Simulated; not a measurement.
# Cl4HHfO with multiplicity 2: reaction (atom abstraction by a radical), part 2 of 4

Wanted: the energy profile along the reaction (atom abstraction by a radical), from relaxed end points and a band of images. Meant to form: Cl2–O6; to break: Hf1–Cl2. The start is a guess near the saddle point, from which both ends are pulled out.

UHF/def2-SVP. The steps go on from the part before.

### 5 A restrained relaxation towards end B

Springs on the bonds that form and break draw the guess towards this end; the thresholds are loose.

Contents of input.yaml:

```yaml
crystal:
  periodic: [false, false, false]
  atoms:
    - { symbol: Hf, position_ang: [0.0, 0.0, 0.0] }
    - { symbol: Cl, position_ang: [0.0, 0.0, 2.77] }
    - { symbol: Cl, position_ang: [2.3764, 0.0, -0.8392] }
    - { symbol: Cl, position_ang: [-1.1869, 2.0563, -0.8392] }
    - { symbol: Cl, position_ang: [-1.1869, -2.0563, -0.8392] }
    - { symbol: O, position_ang: [0.0, 0.0, 4.66] }
    - { symbol: H, position_ang: [-0.5144, -0.8011, 4.9971] }
magnetization:
  spin_polarized: true
  initial_magnetization: 1
basis:
  gaussian: { orbitals: def2-SVP }
hamiltonian:
  xc: hf
relax:
  f_tol: 0.15
  max_steps: 25
  restrain:
    - { distance: [1, 5], at: 1.59, k: 30.0 }
    - { distance: [0, 1], at: 3.72, k: 30.0 }
```

On the command line:

```sh
$ dft run input.yaml --threads 4 --pin off --max-ram 5120MiB --backend cpu --events-out ev --progress --plain --runs-dir out
```

Log:

```text
Warning: RAYON_NUM_THREADS=4 ignored (pool sized by the plan → 4); use --threads N
The last accepted step is kept in <dir> (removed where the run ends without a failure and the disk answers)
Engine: dft, aarch64-unknown-linux-gnu
Functional definition: HF
  exchange = exact_x
  correlation = 0
1224 factors; integrals over basis functions are off by at most 5.0e-4 eV
mean field evaluation 1: about -53338.2992 eV, gradient 3.3e1 eV
mean field evaluation 2: about -53338.3039 eV, gradient 3.3e1 eV
mean field evaluation 4: about -53345.3977 eV, gradient 4.3e0 eV
mean field evaluation 8: about -53345.8919 eV, gradient 3.7e-1 eV
mean field evaluation 16: about -53342.7773 eV, gradient 2.0e1 eV
mean field evaluation 32: about -53345.0428 eV, gradient 6.4e0 eV
mean field evaluation 64: about -53344.6662 eV, gradient 1.1e-1 eV
mean field evaluation 96: about -53344.6043 eV, gradient 7.5e0 eV
mean field -53345.89693030 eV, -1960.4255530410 hartree, gradient 2.5e-5 eV, S^2 0.819622; 1 other end points of the search recorded, 0 dependent functions left out
[... from here on, the SCF cycles and remarks between the steps are left out, and one step in 2 is shown ...]
relax step   1: F+E_penalty+E_count = -53345.89693030 eV  Δ(F+E_penalty+E_count) = +0.000e0 eV  max|allowed force component| = 7.844e0 eV/Å  E_restraint = 14.88750000 eV  max|allowed force component, restraints' pulls added| = 2.966e1 eV/Å  Δτ_max = 0.0000 Å  (143 SCF iters, accepted)
relax step   2: F+E_penalty+E_count = -53345.65166858 eV  Δ(F+E_penalty+E_count) = +2.453e-1 eV  max|allowed force component| = 1.258e0 eV/Å  E_restraint = 6.18738100 eV  max|allowed force component, restraints' pulls added| = 2.339e1 eV/Å  Δτ_max = 0.1938 Å  (59 SCF iters, accepted)
relax step   4: F+E_penalty+E_count = -53346.07488689 eV  Δ(F+E_penalty+E_count) = -3.001e-1 eV  max|allowed force component| = 1.698e0 eV/Å  E_restraint = 0.02519022 eV  max|allowed force component, restraints' pulls added| = 1.536e0 eV/Å  Δτ_max = 0.1922 Å  (43 SCF iters, accepted)
relax step   6: F+E_penalty+E_count = -53346.16279261 eV  Δ(F+E_penalty+E_count) = -1.402e-2 eV  max|allowed force component| = 1.074e0 eV/Å  E_restraint = 0.02634528 eV  max|allowed force component, restraints' pulls added| = 2.126e-1 eV/Å  Δτ_max = 0.0913 Å  (45 SCF iters, accepted)
relax step   8: F+E_penalty+E_count = -53346.17482958 eV  Δ(F+E_penalty+E_count) = +8.831e-5 eV  max|allowed force component| = 9.180e-1 eV/Å  E_restraint = 0.03172587 eV  max|allowed force component, restraints' pulls added| = 3.705e-1 eV/Å  Δτ_max = 0.0230 Å  (42 SCF iters, accepted)
relax step  10: F+E_penalty+E_count = -53346.19750994 eV  Δ(F+E_penalty+E_count) = -3.620e-3 eV  max|allowed force component| = 1.277e0 eV/Å  E_restraint = 0.11977282 eV  max|allowed force component, restraints' pulls added| = 2.803e0 eV/Å  Δτ_max = 0.1936 Å  (47 SCF iters, rejected (line search))
relax step  12: F+E_penalty+E_count = -53346.20477467 eV  Δ(F+E_penalty+E_count) = -8.090e-3 eV  max|allowed force component| = 8.474e-1 eV/Å  E_restraint = 0.02896918 eV  max|allowed force component, restraints' pulls added| = 2.696e-1 eV/Å  Δτ_max = 0.0958 Å  (45 SCF iters, accepted)
relax step  14: F+E_penalty+E_count = -53346.24039129 eV  Δ(F+E_penalty+E_count) = -3.326e-2 eV  max|allowed force component| = 9.019e-1 eV/Å  E_restraint = 0.09362761 eV  max|allowed force component, restraints' pulls added| = 1.994e0 eV/Å  Δτ_max = 0.1942 Å  (49 SCF iters, rejected (line search))
relax step  16: F+E_penalty+E_count = -53346.23659626 eV  Δ(F+E_penalty+E_count) = -1.272e-2 eV  max|allowed force component| = 7.195e-1 eV/Å  E_restraint = 0.03130594 eV  max|allowed force component, restraints' pulls added| = 3.666e-1 eV/Å  Δτ_max = 0.0999 Å  (48 SCF iters, accepted)
relax step  18: F+E_penalty+E_count = -53346.24600759 eV  Δ(F+E_penalty+E_count) = -9.411e-3 eV  max|allowed force component| = 7.648e-1 eV/Å  E_restraint = 0.02918962 eV  max|allowed force component, restraints' pulls added| = 2.813e-1 eV/Å  Δτ_max = 0.0738 Å  (47 SCF iters, accepted)
relax step  20: F+E_penalty+E_count = -53346.26351054 eV  Δ(F+E_penalty+E_count) = -8.115e-3 eV  max|allowed force component| = 8.940e-1 eV/Å  E_restraint = 0.02724708 eV  max|allowed force component, restraints' pulls added| = 2.023e-1 eV/Å  Δτ_max = 0.0926 Å  (47 SCF iters, accepted)
relax step  22: F+E_penalty+E_count = -53346.29508617 eV  Δ(F+E_penalty+E_count) = -4.674e-3 eV  max|allowed force component| = 9.559e-1 eV/Å  E_restraint = 0.02860739 eV  max|allowed force component, restraints' pulls added| = 2.354e-1 eV/Å  Δτ_max = 0.2000 Å  (49 SCF iters, accepted)
relax step  24: F+E_penalty+E_count = -53346.30718199 eV  Δ(F+E_penalty+E_count) = -1.210e-2 eV  max|allowed force component| = 8.163e-1 eV/Å  E_restraint = 0.03280123 eV  max|allowed force component, restraints' pulls added| = 3.969e-1 eV/Å  Δτ_max = 0.0960 Å  (48 SCF iters, accepted)
relax step  25: F+E_penalty+E_count = -53346.30979862 eV  Δ(F+E_penalty+E_count) = -2.617e-3 eV  max|allowed force component| = 1.002e0 eV/Å  E_restraint = 0.02751809 eV  max|allowed force component, restraints' pulls added| = 1.778e-1 eV/Å  Δτ_max = 0.0999 Å  (47 SCF iters, accepted)
  distance Cl 1 - O 5 = 1.6328 Å
  distance Hf 0 - Cl 1 = 3.7209 Å
[...]
this run last wrote the structure of step 25 to <dir>
Error: geometry relaxation did not converge after 25 steps: max|allowed force component| = 1.00e0 eV/Å without the restraints, 1.78e-1 eV/Å with the forces of `relax.restrain` added, the figure compared with `relax.f_tol` (threshold 1.5e-1). Raise `relax.max_steps` over both its present limit and 25, loosen `relax.f_tol`, or start from a geometry closer to equilibrium; or lower a very stiff `relax.restrain[].k`, which can take fewer steps but ends farther from `at`. Where this run's directory can be resumed (`checkpoint.write`), a resume goes on for up to `relax.max_steps` more
```

Wall time 67 s (4 threads of Arm Neoverse V1, shared host); peak memory 0.46 GiB.

Step by step:

```
step  energy from step 1 (eV)  largest force component (eV/Å)
   1                   0.0000                          7.8445
   2                   0.2453                          1.2582
   3                   0.1221                          4.1716
   4                  -0.1780                          1.6984
   5                  -0.2518                          1.1494
   6                  -0.2659                          1.0735
   7                  -0.2780                          0.8693
   8                  -0.2779                          0.9180
   9                  -0.2970                          0.6837
 10x                  -0.3006                          1.2772
  11                  -0.2998                          0.7932
  12                  -0.3078                          0.8474
  13                  -0.3102                          0.8609
 14x                  -0.3435                          0.9019
  15                  -0.3269                          0.7537
  16                  -0.3397                          0.7195
 17x                  -0.3598                          0.9154
  18                  -0.3491                          0.7648
  19                  -0.3585                          0.8895
  20                  -0.3666                          0.8940
  21                  -0.3935                          0.8477
  22                  -0.3982                          0.9559
 23x                  -0.4135                          0.5059
  24                  -0.4103                          0.8163
  25                  -0.4129                          1.0019
```

Step 1 is the start. 4 steps were tried and not accepted (10, 14, 17, 23; marked x where the table lists them). Energies and forces in the table leave out the springs, which the log lists apart; the run stops on the force with the springs' pull added. The run ended unconverged after 25 steps.

At the last step: Bond lengths: Hf1–Cl3 2.372 Å, Hf1–Cl4 2.381 Å, Hf1–Cl5 2.387 Å, Cl2–O6 1.633 Å, O6–H7 0.952 Å. Angles: Cl3–Hf1–Cl4 118.5°, Cl3–Hf1–Cl5 119.8°, Cl4–Hf1–Cl5 121.3°, Cl2–O6–H7 106.8°.

Pairs that crossed the distance rule for bonds on the way: moved apart Hf1–Cl2.

### 6 Relaxing end B

It starts where the restrained run ended.

Contents of input.yaml:

```yaml
crystal:
  periodic: [false, false, false]
  atoms:
    - { symbol: Hf, position_ang: [0.167729, -0.006126, -0.24697] }
    - { symbol: Cl, position_ang: [-0.577811, 0.877358, 3.289839] }
    - { symbol: Cl, position_ang: [2.357804, -0.199558, -1.136299] }
    - { symbol: Cl, position_ang: [-0.949065, 2.088923, -0.422038] }
    - { symbol: Cl, position_ang: [-0.961898, -1.94949, 0.554889] }
    - { symbol: O, position_ang: [0.074387, -0.482391, 3.9158] }
    - { symbol: H, position_ang: [-0.622947, -1.129815, 3.95428] }
magnetization:
  spin_polarized: true
  initial_magnetization: 1
basis:
  gaussian: { orbitals: def2-SVP }
hamiltonian:
  xc: hf
relax:
  f_tol: 0.03
  max_steps: 50
```

On the command line:

```sh
$ dft run input.yaml --threads 4 --pin off --max-ram 5120MiB --backend cpu --events-out ev --progress --plain --runs-dir out
```

Log, shortened:

```text
Warning: RAYON_NUM_THREADS=4 ignored (pool sized by the plan → 4); use --threads N
[...]
[... 1 set-up line as earlier in the session ...]
[...]
1225 factors; integrals over basis functions are off by at most 2.1e-4 eV
[...]
mean field -53346.30983576 eV, -1960.4407270365 hartree, gradient 2.6e-5 eV, S^2 0.753871; 0 other end points of the search recorded, 0 dependent functions left out
[...]
reference -53346.30983576 eV, -1960.4407270365 hartree; 45, 44 occupied and 78, 79 virtual orbitals, 1225 factors
[...]
relax step  19: F+E_penalty+E_count = -53346.40232755 eV  Δ(F+E_penalty+E_count) = -1.206e-2 eV  max|allowed force component| = 5.356e-1 eV/Å  Δτ_max = 0.1435 Å  (52 SCF iters, accepted)
[...]
relax step  25: F+E_penalty+E_count = -53346.58656951 eV  Δ(F+E_penalty+E_count) = -2.022e-2 eV  max|allowed force component| = 5.116e-1 eV/Å  Δτ_max = 0.1933 Å  (53 SCF iters, accepted)
relax step  26: F+E_penalty+E_count = -53346.61070254 eV  Δ(F+E_penalty+E_count) = -2.413e-2 eV  max|allowed force component| = 7.778e-1 eV/Å  Δτ_max = 0.1888 Å  (53 SCF iters, accepted)
```

### 7 The output, continued: end point B relaxed

The log, continued, shortened:

```text
relax step  27: F+E_penalty+E_count = -53346.63596250 eV  Δ(F+E_penalty+E_count) = -2.526e-2 eV  max|allowed force component| = 9.589e-1 eV/Å  Δτ_max = 0.1941 Å  (51 SCF iters, accepted)
[...]
relax step  33: F+E_penalty+E_count = -53346.70631087 eV  Δ(F+E_penalty+E_count) = -6.296e-5 eV  max|allowed force component| = 5.280e-2 eV/Å  Δτ_max = 0.0697 Å  (50 SCF iters, accepted)
[...]
Atom 3 at    -0.975175     1.391746    -1.466437 Å, force     0.008895    -0.004718     0.012713 eV/Å
Atom 4 at    -1.654075    -1.771963     0.699799 Å, force     0.006945    -0.000808     0.002263 eV/Å
Atom 5 at    -0.056044    -0.363248     2.707233 Å, force     0.004372     0.005036    -0.003342 eV/Å
Atom 6 at    -0.611339    -1.075025     3.019883 Å, force     0.018104     0.028965     0.013493 eV/Å
Dipole moment:    -0.033707    -0.136466     1.097199 e Å
```

Wall time 1.7 min (4 threads of Arm Neoverse V1, shared host); peak memory 0.47 GiB.

The steps of the relaxation, one in 2:

```
step  energy from step 1 (eV)  largest force component (eV/Å)
   1                   0.0000                          1.0019
  3x                   0.0822                          2.2601
   5                  -0.0344                          0.1888
  7x                  -0.0202                          1.0598
   9                  -0.0448                          0.1535
 11x                  -0.0326                          1.1901
  13                  -0.0501                          0.5843
  15                  -0.0645                          0.1128
  17                  -0.0709                          0.4914
  19                  -0.0925                          0.5356
  21                  -0.1142                          0.2474
  23                  -0.1951                          0.2121
  25                  -0.2767                          0.5116
  27                  -0.3261                          0.9589
  29                  -0.3872                          0.0546
  31                  -0.3962                          0.0378
  33                  -0.3965                          0.0528
  34                  -0.3980                          0.0290
```

Step 1 is the start. 5 steps were tried and not accepted (3, 7, 11, 16, 20; marked x where the table lists them).

After: Bond lengths: Hf1–Cl3 2.403 Å, Hf1–Cl4 2.379 Å, Hf1–Cl5 2.438 Å, Hf1–O6 2.416 Å, Cl2–O6 1.669 Å, O6–H7 0.955 Å. Angles: Cl3–Hf1–Cl4 109.4°, Cl3–Hf1–Cl5 137.6°, Cl3–Hf1–O6 83.9°, Cl4–Hf1–Cl5 107.9°, Cl4–Hf1–O6 148.9°, Cl5–Hf1–O6 74.2°, Hf1–O6–Cl2 133.6°, Hf1–O6–H7 116.4°, Cl2–O6–H7 109.8°.

Pairs that crossed the distance rule for bonds on the way: came closer Hf1–O6.

(Part 2 of 4 ends here.)
